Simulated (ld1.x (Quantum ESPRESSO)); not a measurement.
# Hafnium: generating and testing a PAW potential

Do these settings give a usable potential? It is generated, then checked for transferability, scattering, ghosts and hardness.

The numbers are computed with ld1.x (Quantum ESPRESSO) 7.5 (BLYP, scalar-relativistic, spin-unpolarised reference atom).

### Step 1. Settings

The settings as typed:

- element: hafnium (Hf, Z = 72)
- type: PAW
- frozen core: [Kr] 4d10 4f14
- valence charge: 12
- reference configuration: 5s2 5p6 5d2 6s1.5 6p0 (charge +0.5)
- partial waves: 5s (bound): rcut 1.45, rcutus 1.70 bohr; 6s (bound): rcut 1.45, rcutus 1.70 bohr; 5p (bound): rcut 2.20, rcutus 2.75 bohr; 6p (bound, empty): rcut 2.20, rcutus 2.75 bohr; 5d (bound): rcut 1.35, rcutus 1.85 bohr; 5d channel at 0.5 Ry: rcut 1.35, rcutus 1.85 bohr
- local potential: all-electron potential smoothed inside 2.05 bohr (lloc = -1)
- core correction: Bessel-smoothed model core, default radius (core density twice the valence density)
- augmentation charge: PSQ, inside the norm-conserving radii

An earlier all-electron run gives the scale for the radii.

All-electron outer shells of the reference configuration (BLYP, scalar-relativistic, ld1.x):

| shell | level (eV) | outermost node (bohr) | outermost maximum (bohr) |
| --- | --- | --- | --- |
| 4d | -209.67 | 0.23 | 0.47 |
| 5s | -70.13 | 0.55 | 1.01 |
| 5p | -38.69 | 0.60 | 1.16 |
| 4f | -19.89 | – | 0.45 |
| 6s | -7.87 | 1.36 | 2.82 |
| 5d | -5.70 | 0.67 | 1.69 |
| 6p | -3.70 | 1.65 | 3.85 |

### Step 2. Generation

The input, Hf.in:

```
 &input
   title='Hf', zed=72., rel=1, dft='BLYP', iswitch=3,
   config='[Xe] 4f14 5d2 6s1.5 6p0',
   nld=3, rlderiv=3.00, eminld=-7.0, emaxld=5.0, deld=0.02
 /
 &inputp
   pseudotype=3, lpaw=.true., tm=.true., lloc=-1, rcloc=2.05,
   nlcc=.true., new_core_ps=.true.,
   which_augfun='PSQ', rmatch_augfun_nc=.true.,
   file_pseudopw='Hf.UPF', file_wfcaegen='ae.wfc', file_wfcncgen='nc.wfc', file_beta='beta', file_chi='chi', file_wfcusgen='us.wfc'
 /
6
5S  1  0   2.00   0.00  1.45  1.70  0.0
6S  2  0   1.50   0.00  1.45  1.70  0.0
5P  2  1   6.00   0.00  2.20  2.75  0.0
6P  3  1   0.00   0.00  2.20  2.75  0.0
5D  3  2   2.00   0.00  1.35  1.85  0.0
5D  3  2   0.00   0.50  1.35  1.85  0.0
 &test
   configts(1)='5s2 5p6 5d2 6s1.5 6p0'
 /
```

Command:

```sh
$ ld1.x < Hf.in > Hf.out
```

The output, Hf.out (without the banner and most projector matrices):

```text
     Program LD1 v.7.5
     --------------------------- All-electron run ----------------------------

     Hf
     scalar relativistic calculation

     atomic number is 72.00
     dft =BLYP   lsd =0 sic =0 latt =0  beta=0.20 tr2=1.0E-14
     Exchange-correlation= BLYP
                           (   1   3   1   3   0   0   0)
     mesh =1271 r(mesh) =  99.31870 a.u. xmin = -7.00 dx = 0.01250
     1 Ry =  13.60569312 eV, c = 137.03599908

     n l     nl                  e(Ry)          e(Ha)          e(eV)
     1 0     1S 1( 2.00)     -4799.3525     -2399.6763    -65298.5175
     2 0     2S 1( 2.00)      -820.9722      -410.4861    -11169.8953
     2 1     2P 1( 6.00)      -720.8680      -360.4340     -9807.9089
     3 0     3S 1( 2.00)      -187.2213       -93.6106     -2547.2751
     3 1     3P 1( 6.00)      -157.3232       -78.6616     -2140.4918
     4 0     4S 1( 2.00)       -37.8849       -18.9424      -515.4499
     4 1     4P 1( 6.00)       -28.0775       -14.0388      -382.0144
     3 2     3D 1(10.00)      -121.9483       -60.9742     -1659.1918
     5 0     5S 1( 2.00)        -5.1541        -2.5771       -70.1252
     5 1     5P 1( 6.00)        -2.8433        -1.4216       -38.6845
     4 2     4D 1(10.00)       -15.4105        -7.7052      -209.6705
     4 3     4F 1(14.00)        -1.4622        -0.7311       -19.8947
     5 2     5D 1( 2.00)        -0.4190        -0.2095        -5.7012
     6 0     6S 1( 1.50)        -0.5785        -0.2893        -7.8714
     6 1     6P 1( 0.00)        -0.2716        -0.1358        -3.6949

     final scf error:  8.2E-15 reached in  29 iterations

     Etot =  -30158.048369 Ry,  -15079.024185 Ha, -410321.151302 eV

     Ekin =   33049.710031 Ry,   16524.855015 Ha,  449664.212481 eV
     Encl =  -74385.513929 Ry,  -37192.756964 Ha,-1012066.475312 eV
     Eh   =   11794.564360 Ry,    5897.282180 Ha,  160473.223202 eV
     Exc  =    -616.808831 Ry,    -308.404416 Ha,   -8392.111673 eV

     normalization and overlap integrals

     s(1S/1S) =  1.000000  <r> =   0.0190  <r2> =    0.0005  r(max) =   0.0120
     s(2S/2S) =  1.000000  <r> =   0.0804  <r2> =    0.0076  r(max) =   0.0679
     s(2P/2P) =  1.000000  <r> =   0.0717  <r2> =    0.0063  r(max) =   0.0556
     s(3S/3S) =  1.000000  <r> =   0.2087  <r2> =    0.0498  r(max) =   0.1917
     s(3P/3P) =  1.000000  <r> =   0.2085  <r2> =    0.0504  r(max) =   0.1893
     s(4S/4S) =  1.000000  <r> =   0.4682  <r2> =    0.2475  r(max) =   0.4375
     s(4P/4P) =  1.000000  <r> =   0.4976  <r2> =    0.2818  r(max) =   0.4599
     s(3D/3D) =  1.000000  <r> =   0.1890  <r2> =    0.0419  r(max) =   0.1550
     s(5S/5S) =  1.000000  <r> =   1.1349  <r2> =    1.4499  r(max) =   1.0109
     s(5P/5P) =  1.000000  <r> =   1.3434  <r2> =    2.0540  r(max) =   1.1599
     s(4D/4D) =  1.000000  <r> =   0.5352  <r2> =    0.3324  r(max) =   0.4716
     s(4F/4F) =  1.000000  <r> =   0.6776  <r2> =    0.5961  r(max) =   0.4542
     s(5D/5D) =  1.000000  <r> =   2.3869  <r2> =    6.9940  r(max) =   1.6876
     s(6S/6S) =  1.000000  <r> =   3.3162  <r2> =   12.4777  r(max) =   2.8175
     s(6P/6P) =  1.000000  <r> =   4.5979  <r2> =   24.2019  r(max) =   3.8510

     ------------------------ End of All-electron run ------------------------

     --------------------- Generating PAW atomic setup --------------------

      Generating local potential from pseudized AE potential:
      Matching radius rcloc =   2.0500

      Local pseudo, rcloc= 2.061 Estimated cut-off energy=     5.76 Ry

      Computing core charge for nlcc:

       r > 0.90 : true rho core
      Core charge pseudized with two Bessel functions
      Integrated core pseudo-charge :  27.40
      Wfc-us  5S rcutus= 1.688  Estimated cut-off energy=    18.96 Ry
      Wfc-us  6S rcutus= 1.688  Estimated cut-off energy=    37.31 Ry
      Wfc-us  5P rcutus= 2.782  Estimated cut-off energy=    11.54 Ry
      Wfc-us  6P rcutus= 2.782  Estimated cut-off energy=     8.90 Ry
      Wfc-us  5D rcutus= 1.865  Estimated cut-off energy=    32.15 Ry
      Wfc-us  5D rcutus= 1.865  Estimated cut-off energy=    34.46 Ry

     Required augmentation: PSQ   radius:    2.750000

     Q pseudized with Bessel functions
     Expected ecutrho=     202.8411 due to l1=  2   l2=  2

     Estimated PAW energy = -697.279708 Ryd

     The PAW screened D coefficients
     4.36470     1.80319     0.00000     0.00000     0.00000     0.00000
     1.80319     0.63390     0.00000     0.00000     0.00000     0.00000
     0.00000     0.00000    -2.03425    -0.34617     0.00000     0.00000
     0.00000     0.00000    -0.34617     0.07438     0.00000     0.00000
     0.00000     0.00000     0.00000     0.00000    -0.16359    -0.14811
     0.00000     0.00000     0.00000     0.00000    -0.14811    -0.13054

     The PAW descreened D coefficients (US)
    -2.06532    -0.96840     0.00000     0.00000     0.00000     0.00000
    -0.96840    -0.62306     0.00000     0.00000     0.00000     0.00000
     0.00000     0.00000     2.51817     0.98208     0.00000     0.00000
     0.00000     0.00000     0.98208     0.35827     0.00000     0.00000
     0.00000     0.00000     0.00000     0.00000    -0.14304    -0.11443
     0.00000     0.00000     0.00000     0.00000    -0.11443    -0.08665

     ------------------- End of pseudopotential generation -------------------

     [... the all-electron block is printed once more ...]


     Computing logarithmic derivative in   3.01803
     Computing logarithmic derivative in   3.01803
     Computing the partial wave expansion
     R is outside the sphere for l=    0 j= 0.00
     R is outside the sphere for l=    0 j= 0.00
     R is outside the sphere for l=    1 j= 0.00
     R is outside the sphere for l=    1 j= 0.00
     R is outside the sphere for l=    2 j= 0.00
     R is outside the sphere for l=    2 j= 0.00

     ---------------------- Testing the pseudopotential ----------------------

     Hf
     scalar relativistic calculation

     atomic number is 72.00   valence charge is 12.00
     dft = SLA  LYP  B88  BLYP   lsd =0 sic =0 latt =0  beta=0.20 tr2=1.0E-14
     mesh =1271 r(mesh) =  99.31870 xmin = -7.00 dx = 0.01250

     n l     nl             e AE (Ry)        e PS (Ry)    De AE-PS (Ry)
     1 0     5S   1( 2.00)       -5.15411       -5.15413        0.00003
     2 1     5P   1( 6.00)       -2.84326       -2.84339        0.00013
     3 2     5D   1( 2.00)       -0.41903       -0.41904        0.00001
     2 0     6S   1( 1.50)       -0.57854       -0.57853       -0.00001
     3 1     6P   1( 0.00)       -0.27157       -0.27160        0.00003

     eps = 5.6E-15  iter = 35

     Etot =  -30158.048369 Ry,  -15079.024185 Ha, -410321.151302 eV
     Etotps =  -697.279712 Ry,    -348.639856 Ha,   -9486.973786 eV

     Ekin =     199.649412 Ry,      99.824706 Ha,    2716.368632 eV
     Encl =    -352.291619 Ry,    -176.145810 Ha,   -4793.171662 eV
     Ehrt =      72.172647 Ry,      36.086324 Ha,     981.958892 eV
     Ecxc =    -616.810152 Ry,    -308.405076 Ha,   -8392.129648 eV
     (Ecc =     -92.127731 Ry,     -46.063866 Ha,   -1253.461639 eV)

     ---------------------- End of pseudopotential test ----------------------
```

It took 5.3 s on 1 thread, shared host. This counts the later configuration tests of the new file too.

All-electron and pseudo partial waves u(r) = r·R(r), from the program's wave files:

| r (bohr) | 5d AE | 5d PS |
| --- | --- | --- |
| 0.138 | 0.1728 | 0.0026 |
| 0.275 | -0.1377 | 0.0196 |
| 0.413 | -0.2786 | 0.0618 |
| 0.550 | -0.1680 | 0.1320 |
| 0.688 | 0.0328 | 0.2268 |
| 0.825 | 0.2283 | 0.3340 |
| 0.963 | 0.3886 | 0.4414 |
| 1.100 | 0.5061 | 0.5343 |
| 1.238 | 0.5871 | 0.6050 |
| 1.375 | 0.6374 | 0.6497 |
| 1.513 | 0.6650 | 0.6718 |
| 1.650 | 0.6753 | 0.6776 |
| 1.788 | 0.6732 | 0.6734 |
| 1.925 | 0.6624 | 0.6624 |
| 2.062 | 0.6455 | 0.6455 |
| 2.200 | 0.6242 | 0.6242 |
| 2.338 | 0.6001 | 0.6001 |
| 2.475 | 0.5746 | 0.5746 |
| 2.613 | 0.5479 | 0.5479 |
| 2.750 | 0.5210 | 0.5210 |
| 2.888 | 0.4940 | 0.4940 |
| 3.025 | 0.4676 | 0.4676 |
| 3.162 | 0.4417 | 0.4417 |
| 3.300 | 0.4164 | 0.4164 |
| 3.438 | 0.3920 | 0.3920 |
| 3.575 | 0.3686 | 0.3686 |

### Step 3. Testing the new file in other configurations

The input, Hf.test.in:

```
 &input
   title='Hf', zed=72., rel=1, dft='BLYP', iswitch=2,
   config='[Xe] 4f14 5d2 6s1.5 6p0'
 /
 &test
   file_pseudo='Hf.UPF', nconf=8,
   configts(1)='5s2 5p6 5d2 6s1.5 6p0',
   configts(2)='5s2 5p6 5d2 6s2 6p0',
   configts(3)='5s2 5p6 5d2 6s1 6p0',
   configts(4)='5s2 5p6 5d2 6s0 6p0',
   configts(5)='5s2 5p6 5d1 6s2 6p1',
   configts(6)='5s2 5p6 5d2.5 6s1.5 6p0',
   configts(7)='5s2 5p6 5d2 6s1 6p1',
   configts(8)='5s2 5p6 5d3 6s0 6p0'
 /
```

Command:

```sh
$ ld1.x < Hf.test.in > Hf.test.out
```

Hf.test.out, the pseudopotential blocks:

```text
     ---------------------- Testing the pseudopotential ----------------------

     Hf
     scalar relativistic calculation

     atomic number is 72.00   valence charge is 12.00
     dft =SLA  LYP  B88  BLYP   lsd =0 sic =0 latt =0  beta=0.20 tr2=1.0E-14
     mesh =1271 r(mesh) =  99.31870 xmin = -7.00 dx = 0.01250

     n l     nl             e AE (Ry)        e PS (Ry)    De AE-PS (Ry)
     1 0     5S   1( 2.00)       -5.15411       -5.15413        0.00003
     2 1     5P   1( 6.00)       -2.84326       -2.84339        0.00013
     3 2     5D   1( 2.00)       -0.41903       -0.41904        0.00001
     2 0     6S   1( 1.50)       -0.57854       -0.57853       -0.00001
     3 1     6P   1( 0.00)       -0.27157       -0.27160        0.00003

     eps = 8.3E-15  iter = 15

     Etot =  -30158.048369 Ry,  -15079.024185 Ha, -410321.151302 eV
     Etotps =  -697.279713 Ry,    -348.639857 Ha,   -9486.973801 eV

     Ekin =     199.649409 Ry,      99.824704 Ha,    2716.368587 eV
     Encl =    -352.291617 Ry,    -176.145809 Ha,   -4793.171635 eV
     Ehrt =      72.172648 Ry,      36.086324 Ha,     981.958894 eV
     Ecxc =    -616.810152 Ry,    -308.405076 Ha,   -8392.129647 eV
     (Ecc =     -92.127731 Ry,     -46.063866 Ha,   -1253.461639 eV)

     ---------------------- End of pseudopotential test ----------------------

     ---------------------- Testing the pseudopotential ----------------------

     Hf
     [...]
     n l     nl             e AE (Ry)        e PS (Ry)    De AE-PS (Ry)
     1 0     5S   1( 2.00)       -4.91029       -4.91017       -0.00013
     2 1     5P   1( 6.00)       -2.59909       -2.59914        0.00005
     3 2     5D   1( 2.00)       -0.18779       -0.18777       -0.00003
     2 0     6S   1( 2.00)       -0.36573       -0.36570       -0.00003
     3 1     6P   1( 0.00)       -0.09433       -0.09436        0.00003

     eps = 8.0E-15  iter = 25

     Etot =  -30158.283616 Ry,  -15079.141808 Ha, -410324.351997 eV
     Etotps =  -697.515046 Ry,    -348.757523 Ha,   -9490.175663 eV
     dEtot_ae =      -0.235247 Ry
     dEtot_ps =      -0.235333 Ry,   Delta E=       0.000086 Ry

     [...]
     ---------------------- End of pseudopotential test ----------------------

     ---------------------- Testing the pseudopotential ----------------------

     Hf
     [...]
     n l     nl             e AE (Ry)        e PS (Ry)    De AE-PS (Ry)
     1 0     5S   1( 2.00)       -5.42362       -5.42438        0.00076
     2 1     5P   1( 6.00)       -3.11249       -3.11310        0.00062
     3 2     5D   1( 2.00)       -0.67167       -0.67186        0.00019
     2 0     6S   1( 1.00)       -0.80685       -0.80693        0.00008
     3 1     6P   1( 0.00)       -0.46667       -0.46675        0.00008

     eps = 5.1E-15  iter = 15

     Etot =  -30157.702714 Ry,  -15078.851357 Ha, -410316.448420 eV
     Etotps =  -696.933927 Ry,    -348.466964 Ha,   -9482.269140 eV
     dEtot_ae =       0.345655 Ry
     dEtot_ps =       0.345786 Ry,   Delta E=      -0.000131 Ry

     [...]
     ---------------------- End of pseudopotential test ----------------------

     ---------------------- Testing the pseudopotential ----------------------

     Hf
     [...]
     n l     nl             e AE (Ry)        e PS (Ry)    De AE-PS (Ry)
     1 0     5S   1( 2.00)       -6.02591       -6.03019        0.00428
     2 1     5P   1( 6.00)       -3.71209       -3.71511        0.00302
     3 2     5D   1( 2.00)       -1.22907       -1.23037        0.00130
     2 0     6S   1( 0.00)       -1.29990       -1.30062        0.00072
     3 1     6P   1( 0.00)       -0.89472       -0.89537        0.00065

     eps = 4.5E-15  iter = 15

     Etot =  -30156.653349 Ry,  -15078.326674 Ha, -410302.171083 eV
     Etotps =  -695.883884 Ry,    -347.941942 Ha,   -9467.982575 eV
     dEtot_ae =       1.395020 Ry
     dEtot_ps =       1.395829 Ry,   Delta E=      -0.000809 Ry

     [...]
     ---------------------- End of pseudopotential test ----------------------

     ---------------------- Testing the pseudopotential ----------------------

     Hf
     [...]
     n l     nl             e AE (Ry)        e PS (Ry)    De AE-PS (Ry)
     1 0     5S   1( 2.00)       -5.16242       -5.16980        0.00738  !
     2 1     5P   1( 6.00)       -2.83991       -2.84543        0.00552  !
     3 2     5D   1( 1.00)       -0.35737       -0.35886        0.00150
     2 0     6S   1( 2.00)       -0.47236       -0.47252        0.00016
     3 1     6P   1( 1.00)       -0.15572       -0.15576        0.00004

     eps = 4.4E-15  iter = 27

     Etot =  -30158.138150 Ry,  -15079.069075 Ha, -410322.372830 eV
     Etotps =  -697.369164 Ry,    -348.684582 Ha,   -9488.190836 eV
     dEtot_ae =      -0.089781 Ry
     dEtot_ps =      -0.089450 Ry,   Delta E=      -0.000330 Ry

     [...]
     ---------------------- End of pseudopotential test ----------------------

     ---------------------- Testing the pseudopotential ----------------------

     Hf
     [...]
     n l     nl             e AE (Ry)        e PS (Ry)    De AE-PS (Ry)
     1 0     5S   1( 2.00)       -4.85631       -4.85425       -0.00206
     2 1     5P   1( 6.00)       -2.54904       -2.54776       -0.00128
     3 2     5D   1( 2.50)       -0.16009       -0.15986       -0.00023
     2 0     6S   1( 1.50)       -0.35224       -0.35228        0.00003
     3 1     6P   1( 0.00)       -0.09011       -0.09023        0.00012

     eps = 8.3E-15  iter = 18

     Etot =  -30158.191116 Ry,  -15079.095558 Ha, -410323.093474 eV
     Etotps =  -697.422336 Ry,    -348.711168 Ha,   -9488.914279 eV
     dEtot_ae =      -0.142747 Ry
     dEtot_ps =      -0.142623 Ry,   Delta E=      -0.000125 Ry

     [...]
     ---------------------- End of pseudopotential test ----------------------

     ---------------------- Testing the pseudopotential ----------------------

     Hf
     [...]
     n l     nl             e AE (Ry)        e PS (Ry)    De AE-PS (Ry)
     1 0     5S   1( 2.00)       -5.01828       -5.01893        0.00065
     2 1     5P   1( 6.00)       -2.70664       -2.70728        0.00064
     3 2     5D   1( 2.00)       -0.27709       -0.27719        0.00010
     2 0     6S   1( 1.00)       -0.43439       -0.43441        0.00001
     3 1     6P   1( 1.00)       -0.14110       -0.14112        0.00003

     eps = 4.7E-15  iter = 11

     Etot =  -30158.001322 Ry,  -15079.000661 Ha, -410320.511193 eV
     Etotps =  -697.232713 Ry,    -348.616357 Ha,   -9486.334334 eV
     dEtot_ae =       0.047047 Ry
     dEtot_ps =       0.047000 Ry,   Delta E=       0.000047 Ry

     [...]
     ---------------------- End of pseudopotential test ----------------------

     ---------------------- Testing the pseudopotential ----------------------

     Hf
     [...]
     n l     nl             e AE (Ry)        e PS (Ry)    De AE-PS (Ry)
     1 0     5S   1( 2.00)       -5.27931       -5.27499       -0.00433
     2 1     5P   1( 6.00)       -2.97751       -2.97429       -0.00322
     3 2     5D   1( 3.00)       -0.58509       -0.58443       -0.00067
     2 0     6S   1( 0.00)       -0.75723       -0.75735        0.00011
     3 1     6P   1( 0.00)       -0.43681       -0.43685        0.00004

     eps = 4.9E-15  iter = 24

     Etot =  -30157.548535 Ry,  -15078.774268 Ha, -410314.350711 eV
     Etotps =  -696.779112 Ry,    -348.389556 Ha,   -9480.162767 eV
     dEtot_ae =       0.499834 Ry
     dEtot_ps =       0.500602 Ry,   Delta E=      -0.000768 Ry

     [...]
     ---------------------- End of pseudopotential test ----------------------
```

Excitation and ionisation energies from 5s2 5p6 5d2 6s1.5 6p0, with the error of the potential. The frozen-core shift comes from a second all-electron run, not shown, with the core orbitals held at their reference shape; it is that run's ΔE less the relaxed one.

```csv
valence configuration,charge,ΔE all-electron (eV),error AE − PS (meV),frozen-core shift (meV)
5s2 5p6 5d2 6s2 6p0,0,-3.201,+1.2,-1.2
5s2 5p6 5d2 6s1 6p0,+1,4.703,-1.8,+1.6
5s2 5p6 5d2 6s0 6p0,+2,18.980,-11,+9.7
5s2 5p6 5d1 6s2 6p1,0,-1.222,-4.5,+3.8
5s2 5p6 5d2.5 6s1.5 6p0,0,-1.942,-1.7,+2.1
5s2 5p6 5d2 6s1 6p1,0,0.640,+0.6,-0.1
5s2 5p6 5d3 6s0 6p0,+1,6.801,-10,+9.7
```

### Step 4. Logarithmic derivatives

Taken from the files of the generation run. The phase is arctan(r·u′/u) with u = r·R, unwrapped, with energies in Ry. A pole is an energy at which the radial function vanishes at the test radius. The pseudo phase is shifted by a multiple of π to meet the all-electron one at the reference energy. Levels narrower than the energy grid can be missing from the poles. Left out: s, where the overlap operator is not positive , so their phases aren't trusted. The last column is the largest difference on the grid between −1 and +1 Ry.

| channel | radius (bohr) | reference (Ry) | poles AE | poles PS | window around the reference with phases within 0.05 rad (Ry) | largest difference near zero (rad) |
| --- | --- | --- | --- | --- | --- | --- |
| p | 3.02 | -0.27 | -2.79, 2.44 | -2.79, 2.05 | below 2.2 | 0.024 |
| d | 3.02 | -0.42 | 0.05, 4.78 | 0.05, 4.78 | the whole range | 0.000 |

Phases (rad) along the scan:

| E (Ry) | p AE | p PS | d AE | d PS |
| --- | --- | --- | --- | --- |
| -7.00 | 1.437 | 1.437 | 1.442 | 1.442 |
| -6.48 | 1.431 | 1.430 | 1.437 | 1.437 |
| -5.96 | 1.423 | 1.423 | 1.431 | 1.431 |
| -5.44 | 1.415 | 1.414 | 1.424 | 1.424 |
| -4.92 | 1.405 | 1.404 | 1.416 | 1.416 |
| -4.40 | 1.391 | 1.390 | 1.406 | 1.406 |
| -3.88 | 1.372 | 1.371 | 1.394 | 1.394 |
| -3.36 | 1.335 | 1.333 | 1.379 | 1.379 |
| -2.84 | -1.377 | -1.378 | 1.358 | 1.358 |
| -2.32 | -1.778 | -1.779 | 1.329 | 1.329 |
| -1.80 | -1.835 | -1.836 | 1.282 | 1.282 |
| -1.28 | -1.906 | -1.907 | 1.185 | 1.185 |
| -0.76 | -2.037 | -2.038 | 0.763 | 0.763 |
| -0.24 | -2.381 | -2.382 | -1.330 | -1.330 |
| 0.28 | -3.511 | -3.528 | -1.662 | -1.662 |
| 0.80 | -4.304 | -4.328 | -1.809 | -1.809 |
| 1.32 | -4.536 | -4.564 | -2.010 | -2.010 |
| 1.84 | -4.640 | -4.677 | -2.617 | -2.619 |
| 2.36 | -4.704 | -4.760 | -3.970 | -3.971 |
| 2.88 | -4.753 | -4.851 | -4.413 | -4.413 |
| 3.40 | -4.799 | -5.025 | -4.560 | -4.561 |
| 3.92 | -4.851 | -5.867 | -4.636 | -4.636 |
| 4.44 | -4.926 | -7.394 | -4.686 | -4.686 |
| 4.96 | -5.068 | -7.651 | -4.725 | -4.725 |

### Step 5. Cutoff and ghost test in a Bessel basis

A separate test, outside the generator: the pseudo-atom's Hamiltonian at the reference potential is diagonalised in spherical Bessel functions j_l(qr) that vanish at 20 bohr, with q² up to the cutoff.

No cutoffs are read. The overlap operator is not positive in s (lowest eigenvalue -0.257), so the test is not defined there. The ghost test is not conclusive.

### Step 6. Results

| quantity | value |
| --- | --- |
| cutoffs | not determined |
| bound ghosts | not determined |
| largest test error (AE − PS) | -11 meV, for 5s2 5p6 5d2 6s0 6p0 |
| largest phase difference near zero energy, channels read | 0.024 rad |
| lowest eigenvalue of the overlap (Bessel basis) | -0.257 (s) |
| density cutoff estimated by the generator | 203 Ry |

**Reading.** The overlap operator is not positive definite in s, so a plane-wave run would break down once the basis is large enough. The worst unpolarised test, 5s2 5p6 5d2 6s0 6p0, is off by 11 meV on 19.0 eV; by total energies transferability rates as good. Freezing the core accounts for most of it. No cutoffs are read. Ghosts could not be judged. Near zero energy the phases of the channels with partial waves that could be evaluated agree within 0.024 rad. All of this concerns the isolated atom, not yet a solid.
